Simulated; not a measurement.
# CoSi3: magnetic states

Aim, for CoSi3: find which magnetic order is lowest, then follow the energy without spin against volume.

Computed with an electronic-structure code (DFT PBEsol, scalar-relativistic, plane waves, PAW, unless a step's input says otherwise).

1 further run of the same task is left out (set aside as unsound or not needed). Runs told in other sessions of the task aren't counted.

## Step 1: The structure to begin with

Symmetry: Pm-3m, No. 221, cubic system. The conventional cell has a = 3.646 Å, b = 3.646 Å, c = 3.646 Å, α = 90.00°, β = 90.00°, γ = 90.00°. Si (site symmetry 4/mmm) is surrounded by 8 Si at 2.58 Å and 4 Co at 2.58 Å. Co (site symmetry m-3m) has 12 Si at 2.58 Å in its first shell of neighbours.

Coordinates:

```cif
data_structure
_symmetry_space_group_name_H-M 'Pm-3m'
_symmetry_Int_Tables_number 221
_cell_length_a 3.6463
_cell_length_b 3.6463
_cell_length_c 3.6463
_cell_angle_alpha 90.000
_cell_angle_beta 90.000
_cell_angle_gamma 90.000
_cell_volume 48.48
loop_
_atom_site_label
_atom_site_type_symbol
_atom_site_symmetry_multiplicity
_atom_site_Wyckoff_symbol
_atom_site_fract_x
_atom_site_fract_y
_atom_site_fract_z
_atom_site_occupancy
Si1 Si 3 c 0.00000 0.50000 0.50000 1
Co1 Co 1 a 0.00000 0.00000 0.00000 1
```

This cell was relaxed beforehand with the same method: volume 12.12 Å³/atom, gap on the mesh none (metal).

The structure is invented: a known structure type filled with these elements, not a reported compound.

## Step 2: Magnetic start: no spin polarisation

Input file input.yaml:

```yaml
crystal:
  lattice:
    - [3.6463454554, 0.0, 0.0]
    - [0.0, 3.6463454554, 0.0]
    - [0.0, 0.0, 3.6463454554]
  atoms:
    - { symbol: Si, position: [0.0, 0.5, 0.5] }
    - { symbol: Si, position: [0.5, 0.0, 0.5] }
    - { symbol: Si, position: [0.5, 0.5, 0.0] }
    - { symbol: Co, position: [0.0, 0.0, 0.0] }
basis:
  ecutwfc: 420
kpoints:
  mp_grid: { grid: [12, 12, 12] }
hamiltonian:
  xc: pbesol
scf:
  occupations: { method: gaussian, width: 0.1 }
  lower_state_search: "off"
output:
  forces: true
  stress: true
  eigenvalues: true
```

Started as:

```
$ dft run input.yaml --threads 1 --pin off --max-ram 2560MiB --backend cpu --events-out ev --progress --plain --runs-dir out
```

The program printed, shortened:

```text
Warning: RAYON_NUM_THREADS=1 ignored (pool sized by the plan → 1); use --threads N
[...]
Pseudopotentials: kind: paw
Pseudopotential: Si, paw, valence charge 4, recommended cutoff 420 eV (normal), Si.paw
Pseudopotential: Co, paw, valence charge 17, recommended cutoff 420 eV (normal), Co.paw
Functional definition: PBEsol
[...]
Crystal: 4 atoms, lattice volume = 48.481 Å³
Basis set: ecut = 420 eV, 949 PW (Γ), exchange–correlation on 50×50×50 points (8 copies of the dense FFT grid, shifted against one another)
Bands: 19, of which v1, the nominal top of the filled ones, is band 15 counted from 1 (14 counted from 0)
Symmetry: 48 space group operations
Space group: Pm-3m (ITA 221), of the structure as read, at distance tolerance 3.6e-5 Å
k-points: 84 of 1728
[...]
SCF iter   1: F=—  HF=-6956.820269 eV  |F-HF|=—  |Δ(HF+E_count)|=         —  Δρ=1.07e-2  dr2=2.67e-2  ethr=1.77e-3  ⟨swp⟩=5.6  Hψ=8052  notcnv=0
[...]
SCF iter   7: F=-6956.813784 eV  HF=-6956.813784 eV  |F-HF|=2.41e-9  |Δ(HF+E_count)|=   4.49e-8  Δρ=2.85e-6  dr2=2.43e-9  ethr=3.45e-10  ⟨swp⟩=3.8  Hψ=5909  notcnv=0
[...]
SCF converged after 7 iterations
Free energy (F): -6956.813784 eV
[...]
E sigma→0 (E₀):  -6956.806781 eV
Entropy (-TS):   -0.014007 eV (-3.502 meV/atom)
Fermi energy:    14.156519 eV
[...]
--- Forces (eV/Å), atoms counted from 1 ---
  atom   1  Si     0.00000000     0.00000000     0.00000000
  atom   2  Si    -0.00000000     0.00000000     0.00000000
  atom   3  Si    -0.00000000     0.00000000     0.00000000
  atom   4  Co    -0.00000000     0.00000000     0.00000000
[...]
--- Stress (GPa, compression-positive) ---
       -0.021735       0.000000       0.000000
        0.000000      -0.021735       0.000000
        0.000000       0.000000      -0.021735
  P = ⅓ Tr σ = -0.0217 GPa (-0.217 kbar)
--- Band table (eV; the first three rows and the last of 84) ---
  k-point 0: bands = ["-80.2997", "-43.7646", "-43.7646", "-43.7646", "-0.7905", "8.9047", "8.9047", "9.2253", "9.2253", "9.2253", "12.2523", "12.2523", "12.2523", "13.0407", "14.7956", "14.7956", "18.2872", "18.2872", "18.2872"]
[...]
```

Wall time 5.4 s (1 thread of Arm Neoverse V1, shared host); peak memory 0.34 GiB.

Result: -1739.2017 eV/atom at zero smearing, pressure -0.02 GPa and no gap on the mesh.

## Step 3: Start: large parallel starting moments

input.yaml: that of step 2 with these lines changed.

```diff
@@ -9,3 +9,3 @@
     - { symbol: Si, position: [0.5, 0.5, 0.0] }
-    - { symbol: Co, position: [0.0, 0.0, 0.0] }
+    - { symbol: Co, position: [0.0, 0.0, 0.0], spin: 3.5 }
 basis:
@@ -23 +23,4 @@
   eigenvalues: true
+  populations: true
+magnetization:
+  spin_polarized: true
```

Started as:

```
$ dft run input.yaml --threads 1 --pin off --max-ram 2560MiB --backend cpu --events-out ev --progress --plain --runs-dir out
```

The program printed, shortened:

```text
Warning: RAYON_NUM_THREADS=1 ignored (pool sized by the plan → 1); use --threads N
[...]
[... 4 set-up lines as earlier in the session ...]
[...]
Crystal: 4 atoms, lattice volume = 48.481 Å³
Basis set: ecut = 420 eV, 949 PW (Γ), exchange–correlation on 50×50×50 points (8 copies of the dense FFT grid, shifted against one another)
Bands: 21, of which v1, the nominal top of the filled ones, is band 15 counted from 1 (14 counted from 0)
[... 2 set-up lines as earlier in the session ...]
Magnetic group: BNS 221.92 (UNI 1594), of the structure as read, at distance tolerance 3.6e-5 Å
k-points: 84 of 1728
[...]
Starting moments: Σ|m| = 3.5 μB on 1 of 4 sites
[...]
WARN: the starting moments were not kept: the SCF closed with an absolute magnetisation of 3.8e-6 μB, where they sum to 3.5 μB in size (1 site). That is at most 0.1 of that sum. Measured as dr2_m measures the in/out step, that magnetisation stands 3.0e-11 eV from none, at or under the [...]
Per-site moments (μB) at R_I (Å): [(6.773768476533847e-8, 1.0635716842006122), (6.7737684499815e-8, 1.0635716842006122), (6.773768478880637e-8, 1.0635716842006122), (3.362698331783184e-6, 1.0635716842006122)]
Free energy (F): -6956.813784 eV
[...]
E sigma→0 (E₀):  -6956.806781 eV
Entropy (-TS):   -0.014007 eV (-3.502 meV/atom)
Fermi energy:    14.156527 eV
[...]
--- Forces (eV/Å), atoms counted from 1 ---
  atom   1  Si     0.00000000     0.00000000     0.00000000
  atom   2  Si    -0.00000000    -0.00000000     0.00000000
  atom   3  Si     0.00000000     0.00000000     0.00000000
  atom   4  Co    -0.00000000     0.00000000     0.00000000
[...]
--- Stress (GPa, compression-positive) ---
       -0.021834       0.000000       0.000000
        0.000000      -0.021834       0.000000
        0.000000       0.000000      -0.021834
  P = ⅓ Tr σ = -0.0218 GPa (-0.218 kbar)
--- Band table (eV; the first three rows and the last of 168) ---
[... band rows left out ...]
[...]
--- Löwdin populations: 4 sites ---
  site symbol       q [e]    m [muB]
     0     Si      3.9289     0.0000
     1     Si      3.9289     0.0000
     2     Si      3.9289     0.0000
     3     Co     16.6805     0.0000
  spilling = 0.018373 (of n_electrons = 29.000000)
```

Wall time 31 s (1 thread of Arm Neoverse V1, shared host); peak memory 0.38 GiB.

This run gives -1739.2017 eV/atom at zero smearing, pressure -0.02 GPa and no gap on the mesh. The moments have vanished. The log warns that the starting moments were lost.

## Step 4: Start: antiferromagnetic, doubled cell, propagation vector (0, 0, 1/2)

Input file input.yaml:

```yaml
crystal:
  lattice:
    - [3.6463454554, 0.0, 0.0]
    - [0.0, 3.6463454554, 0.0]
    - [0.0, 0.0, 7.2926909109]
  atoms:
    - { symbol: Si, position: [1.0, 0.5, 0.25] }
    - { symbol: Si, position: [0.5, 0.0, 0.25] }
    - { symbol: Si, position: [0.5, 0.5, 0.0] }
    - { symbol: Co, position: [0.0, 1.0, 1.0], spin: 2.0 }
    - { symbol: Si, position: [1.0, 0.5, 0.75] }
    - { symbol: Si, position: [0.5, 0.0, 0.75] }
    - { symbol: Si, position: [0.5, 0.5, 0.5] }
    - { symbol: Co, position: [0.0, 1.0, 0.5], spin: -2.0 }
basis:
  ecutwfc: 420
kpoints:
  mp_grid: { grid: [12, 12, 6] }
hamiltonian:
  xc: pbesol
scf:
  occupations: { method: gaussian, width: 0.1 }
  lower_state_search: "off"
output:
  forces: true
  stress: true
  eigenvalues: true
  populations: true
magnetization:
  spin_polarized: true
```

Started as:

```
$ dft run input.yaml --threads 1 --pin off --max-ram 2560MiB --backend cpu --events-out ev --progress --plain --runs-dir out
```

The program printed, shortened:

```text
Warning: RAYON_NUM_THREADS=1 ignored (pool sized by the plan → 1); use --threads N
[...]
[... 4 set-up lines as earlier in the session ...]
[...]
Crystal: 8 atoms, lattice volume = 96.962 Å³
Basis set: ecut = 420 eV, 1865 PW (Γ), exchange–correlation on 50×50×100 points (8 copies of the dense FFT grid, shifted against one another)
Bands: 39, of which v1, the nominal top of the filled ones, is band 29 counted from 1 (28 counted from 0)
Symmetry: 16 space group operations
Space group: P4/mmm (ITA 123), of the structure as read, at distance tolerance 4.6e-5 Å
Magnetic group: BNS 123.348 (UNI 1008), of the structure as read, at distance tolerance 4.6e-5 Å
k-points: 112 of 864
[...]
Starting moments: Σ|m| = 4 μB on 2 of 8 sites
Starting magnetic order: antiferromagnet; a translation exchanges its spin sublattices: spin-degenerate at every k-point
[...]
WARN: the starting moments were not kept: the SCF closed with an absolute magnetisation of 3.0e-5 μB, where they sum to 4 μB in size (2 sites). That is at most 0.1 of that sum. Measured as dr2_m measures the in/out step, that magnetisation stands 8.4e-10 eV from none, at or under the [...]
Fermi energy:    14.156522 eV
[...]
--- Forces (eV/Å), atoms counted from 1 ---
  atom   1  Si     0.00000000     0.00000000    -0.00000000
  atom   2  Si     0.00000000     0.00000000    -0.00000000
  atom   3  Si     0.00000000     0.00000000     0.00000000
  atom   4  Co    -0.00000000     0.00000000     0.00000000
  atom   5  Si    -0.00000000     0.00000000     0.00000000
  atom   6  Si     0.00000000     0.00000000     0.00000000
  atom   7  Si     0.00000000     0.00000000     0.00000000
  atom   8  Co    -0.00000000     0.00000000     0.00000000
[...]
--- Stress (GPa, compression-positive) ---
       -0.021763       0.000000       0.000000
        0.000000      -0.021763       0.000000
        0.000000       0.000000      -0.021756
  P = ⅓ Tr σ = -0.0218 GPa (-0.218 kbar)
--- Band table (eV; the first three rows and the last of 224) ---
[...]
--- Löwdin populations: 8 sites ---
  site symbol       q [e]    m [muB]
     0     Si      3.9289    -0.0000
     1     Si      3.9289    -0.0000
     2     Si      3.9289    -0.0000
     3     Co     16.6805    -0.0000
     4     Si      3.9289    -0.0000
     5     Si      3.9289    -0.0000
     6     Si      3.9289     0.0000
     7     Co     16.6805     0.0000
  spilling = 0.018373 (of n_electrons = 58.000000)
```

Run time: 73 s. Hardware: 1 thread of Arm Neoverse V1, shared host; peak memory 0.71 GiB.

This run gives -1739.2017 eV/atom at zero smearing, pressure -0.02 GPa and no gap on the mesh. The moments have vanished. The log warns that the starting moments were lost.

## Step 5: The magnetic starts in order of energy

All runs keep the base geometry. A propagation vector, in units of the reciprocal vectors, doubles the cell. Energies are extrapolated to zero smearing. The moments by site are integrated in spheres around the atoms, sized by the neighbour distance.

| start | ends | energy above the lowest (meV/atom) | site moments (μB) | gap on the mesh (eV) | pressure (GPa) | CPU time |
| --- | --- | --- | --- | --- | --- | --- |
| no spin | non-magnetic (imposed) | 0.00 | none | metal | 0.0 | 5.4 s |
| large parallel starting moments | non-magnetic | 0.00 | none over 0.05 | metal | 0.0 | 31 s |
| antiferromagnetic, doubled cell, propagation vector (0, 0, 1/2) | non-magnetic | 0.00 | none over 0.05 | metal | 0.0 | 73 s |

[end of part 1 of 2]
